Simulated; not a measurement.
**An N vacancy in wurtzite BN, 95 atoms, charge +3**

Aim: the barrier for an atom's jump, from a relaxed start and a climbing-image band; single points by other levels frame it (PBEsol and HSE06).

Program: an electronic-structure code, PAW, plane waves. These are calculated values, not measurements.

### 1 The system as built

95 atoms (48 B, 47 N); a = 7.623 Å, b = 8.802 Å, c = 8.407 Å, α = 90.00°, β = 90.00°, γ = 90.00°. All atoms were shaken off their sites by about 0.02 Å along each axis. Defect site 1: (0.500, 0.583, 0.438).

The runs, in order: (2) PBEsol relaxation at the single k point (¼, ¼, ¼), on 1 × NVIDIA GB300 Max-Q with 8 threads of Arm Neoverse-V2; (3) HSE06 single point at the single k point (¼, ¼, ¼), on 1 × NVIDIA GB300 Max-Q with 8 threads of Arm Neoverse-V2; (4) PBEsol band at the single k point (¼, ¼, ¼), on 1 × NVIDIA GB300 Max-Q with 8 threads of Arm Neoverse-V2; (5) HSE06 single point at the single k point (¼, ¼, ¼), on 1 × NVIDIA GB300 Max-Q with 8 threads of Arm Neoverse-V2.

### 2 PBEsol relaxation in the fixed cell

The input, in.yaml:

```yaml
crystal:
  lattice:
    - [7.622990, 0.000000, 0.000000]
    - [0.000000, 8.802271, 0.000000]
    - [0.000000, 0.000000, 8.406582]
  atoms:
    - { symbol: B, position: [0.999608, 0.166477, 0.998974] }
    - { symbol: B, position: [0.999649, 0.166468, 0.500704] }
    - { symbol: B, position: [0.331910, 0.167080, 0.000481] }
    - { symbol: B, position: [0.336884, 0.171362, 0.500844] }
    - { symbol: B, position: [0.165502, 0.415660, 0.000133] }
    - { symbol: B, position: [0.164859, 0.416115, 0.502240] }
    - { symbol: B, position: [0.001173, 0.666692, 0.998607] }
    - { symbol: B, position: [0.002523, 0.668897, 0.498814] }
    - { symbol: B, position: [0.666110, 0.168044, 0.000334] }
    - { symbol: B, position: [0.665992, 0.164566, 0.501836] }
    - { symbol: B, position: [0.501017, 0.417262, 0.998205] }
    - { symbol: B, position: [0.497396, 0.419035, 0.501827] }
    - { symbol: B, position: [0.329614, 0.665633, 0.997743] }
    - { symbol: B, position: [0.333391, 0.663676, 0.500839] }
    - { symbol: B, position: [0.167167, 0.914211, 0.999292] }
    - { symbol: B, position: [0.164410, 0.914846, 0.498872] }
    - { symbol: B, position: [0.831680, 0.418011, 0.998284] }
    - { symbol: B, position: [0.833032, 0.416345, 0.497045] }
    - { symbol: B, position: [0.667348, 0.669634, 0.998925] }
    - { symbol: B, position: [0.666812, 0.668916, 0.500613] }
    - { symbol: B, position: [0.498513, 0.920380, 0.996858] }
    - { symbol: B, position: [0.497266, 0.918446, 0.497529] }
    - { symbol: B, position: [0.833233, 0.915573, 0.002904] }
    - { symbol: B, position: [0.837001, 0.916782, 0.494641] }
    - { symbol: B, position: [0.168046, 0.085575, 0.248704] }
    - { symbol: B, position: [0.165905, 0.087028, 0.745908] }
    - { symbol: B, position: [0.998791, 0.333571, 0.252093] }
    - { symbol: B, position: [0.003191, 0.336200, 0.750696] }
    - { symbol: B, position: [0.498808, 0.081698, 0.251362] }
    - { symbol: B, position: [0.494350, 0.080073, 0.752420] }
    - { symbol: B, position: [0.330234, 0.330033, 0.247884] }
    - { symbol: B, position: [0.330515, 0.335809, 0.745745] }
    - { symbol: B, position: [0.165561, 0.584275, 0.251819] }
    - { symbol: B, position: [0.167032, 0.582494, 0.752062] }
    - { symbol: B, position: [0.999626, 0.834325, 0.248153] }
    - { symbol: B, position: [0.998629, 0.833644, 0.754828] }
    - { symbol: B, position: [0.827833, 0.081766, 0.247947] }
    - { symbol: B, position: [0.830460, 0.082193, 0.752343] }
    - { symbol: B, position: [0.665152, 0.334405, 0.252380] }
    - { symbol: B, position: [0.666985, 0.333368, 0.747967] }
    - { symbol: B, position: [0.503646, 0.583393, 0.249546] }
    - { symbol: B, position: [0.499058, 0.581272, 0.753043] }
    - { symbol: B, position: [0.336216, 0.835235, 0.252577] }
    - { symbol: B, position: [0.336129, 0.838956, 0.749031] }
    - { symbol: B, position: [0.831821, 0.584561, 0.249286] }
    - { symbol: B, position: [0.837419, 0.582894, 0.750369] }
    - { symbol: B, position: [0.664738, 0.832720, 0.249419] }
    - { symbol: B, position: [0.662659, 0.832577, 0.752418] }
    - { symbol: N, position: [0.998769, 0.167538, 0.191122] }
    - { symbol: N, position: [0.001783, 0.167169, 0.687194] }
    - { symbol: N, position: [0.333061, 0.164771, 0.188060] }
    - { symbol: N, position: [0.328488, 0.167027, 0.687131] }
    - { symbol: N, position: [0.167844, 0.413945, 0.191600] }
    - { symbol: N, position: [0.163618, 0.415414, 0.687631] }
    - { symbol: N, position: [0.000748, 0.665814, 0.185745] }
    - { symbol: N, position: [0.995666, 0.664563, 0.692230] }
    - { symbol: N, position: [0.665650, 0.166929, 0.189089] }
    - { symbol: N, position: [0.664948, 0.163470, 0.690540] }
    - { symbol: N, position: [0.496666, 0.415001, 0.187566] }
    - { symbol: N, position: [0.502703, 0.417040, 0.686352] }
    - { symbol: N, position: [0.332414, 0.670618, 0.187426] }
    - { symbol: N, position: [0.332205, 0.668713, 0.690724] }
    - { symbol: N, position: [0.164486, 0.916234, 0.189296] }
    - { symbol: N, position: [0.167189, 0.916824, 0.679585] }
    - { symbol: N, position: [0.832255, 0.412164, 0.185568] }
    - { symbol: N, position: [0.833716, 0.413470, 0.692493] }
    - { symbol: N, position: [0.668398, 0.673865, 0.186008] }
    - { symbol: N, position: [0.669420, 0.664476, 0.684904] }
    - { symbol: N, position: [0.500182, 0.916991, 0.184262] }
    - { symbol: N, position: [0.498252, 0.913253, 0.687359] }
    - { symbol: N, position: [0.834116, 0.914846, 0.184497] }
    - { symbol: N, position: [0.837007, 0.920968, 0.686630] }
    - { symbol: N, position: [0.165937, 0.081913, 0.443359] }
    - { symbol: N, position: [0.170289, 0.082283, 0.937816] }
    - { symbol: N, position: [0.997032, 0.330342, 0.441857] }
    - { symbol: N, position: [0.002385, 0.333894, 0.938352] }
    - { symbol: N, position: [0.498976, 0.086682, 0.433923] }
    - { symbol: N, position: [0.499830, 0.086889, 0.935446] }
    - { symbol: N, position: [0.329530, 0.331335, 0.437404] }
    - { symbol: N, position: [0.334813, 0.333995, 0.941435] }
    - { symbol: N, position: [0.167197, 0.579011, 0.435473] }
    - { symbol: N, position: [0.166334, 0.582975, 0.940066] }
    - { symbol: N, position: [0.004523, 0.828734, 0.436181] }
    - { symbol: N, position: [0.996373, 0.836764, 0.938043] }
    - { symbol: N, position: [0.836944, 0.080125, 0.439812] }
    - { symbol: N, position: [0.833207, 0.081539, 0.939119] }
    - { symbol: N, position: [0.668634, 0.338391, 0.442563] }
    - { symbol: N, position: [0.665879, 0.332295, 0.938111] }
    - { symbol: N, position: [0.501041, 0.583209, 0.937782] }
    - { symbol: N, position: [0.329570, 0.834141, 0.438914] }
    - { symbol: N, position: [0.335481, 0.830029, 0.937889] }
    - { symbol: N, position: [0.834140, 0.584889, 0.434046] }
    - { symbol: N, position: [0.831929, 0.584966, 0.933847] }
    - { symbol: N, position: [0.667531, 0.832002, 0.434040] }
    - { symbol: N, position: [0.667100, 0.834940, 0.938763] }
  symmetry: { detect: false }
kpoints:
  mp_grid: { grid: [1, 1, 1], shift: [0.25, 0.25, 0.25] }
hamiltonian:
  xc: pbesol
total_charge: 3
scf:
  occupations: { method: fermi_dirac, width: 0.01 }
relax:
  f_tol: 0.03
  max_steps: 80
  escape_saddle: false
  adjacent_minimum: "off"
output:
  forces: true
  eigenvalues: true
  populations: true
  charged_corrections: { epsilon: 7 }
```

Started as:

```console
$ dft run in.yaml --threads 8 --pin off --max-ram 118750MiB --runs-dir r --events-out ev --progress --plain --backend cuda --devices 0,
```

From the report of the run (the log itself wasn't saved):

```csv
item,value
plane waves,11009
k points,1
bands,283
electrons,376
SCF iterations of the last step,5
free energy (eV),-25274.6473
E at zero smearing (eV),-25274.6473
Fermi energy (eV),11.745
largest force (eV/Å),0.025 on atom 92
monopole term (eV),3.161
```

Wall time 9.8 s (1 × NVIDIA GB300 Max-Q with 8 threads of Arm Neoverse-V2, shared host); peak host memory 1.9 GiB.

Recorded steps of the relaxation:

| accepted step | energy change (eV) | largest force component (eV/Å) | SCF cycles |
| --- | --- | --- | --- |
| 1 | 0.000 | 2.783 | 6 |
| 2 | -1.933 | 1.219 | 6 |
| 3 | -2.446 | 0.758 | 6 |
| 4 | -3.005 | 2.006 | 11 |
| 5 | -4.003 | 1.284 | 6 |
| 6 | -4.423 | 0.863 | 5 |
| 7 | -4.543 | 0.170 | 4 |
| 8 | -4.554 | 0.102 | 5 |
| 9 | -4.557 | 0.019 | 5 |

Largest shifts, less the median shift:

| atom | shift (Å) | dx | dy | dz |
| --- | --- | --- | --- | --- |
| B41 | 0.403 | -0.032 | -0.002 | -0.402 |
| B12 | 0.376 | 0.016 | -0.365 | 0.090 |
| B14 | 0.371 | -0.296 | 0.200 | 0.099 |
| B20 | 0.336 | 0.283 | 0.151 | 0.101 |
| B4 | 0.096 | -0.036 | -0.088 | 0.015 |
| B42 | 0.095 | 0.002 | 0.015 | -0.094 |
| B24 | 0.073 | -0.003 | 0.030 | 0.066 |
| N64 | 0.071 | -0.012 | 0.004 | 0.069 |

Neighbours of the vacant site, before and after:

| atom | before (Å) | after (Å) | own shift (Å) |
| --- | --- | --- | --- |
| B20 | 1.570 | 1.909 | 0.339 |
| B14 | 1.548 | 1.917 | 0.371 |
| B12 | 1.544 | 1.918 | 0.376 |
| B41 | 1.581 | 1.979 | 0.399 |
| N94 | 2.534 | 2.513 | 0.036 |
| N79 | 2.571 | 2.516 | 0.056 |
| N90 | 2.562 | 2.518 | 0.052 |
| N87 | 2.511 | 2.519 | 0.060 |

Spacing of the frontier levels at the single k point (¼, ¼, ¼): 1.85 eV (10.819 to 12.670 eV).

[end of part 1 of 3]
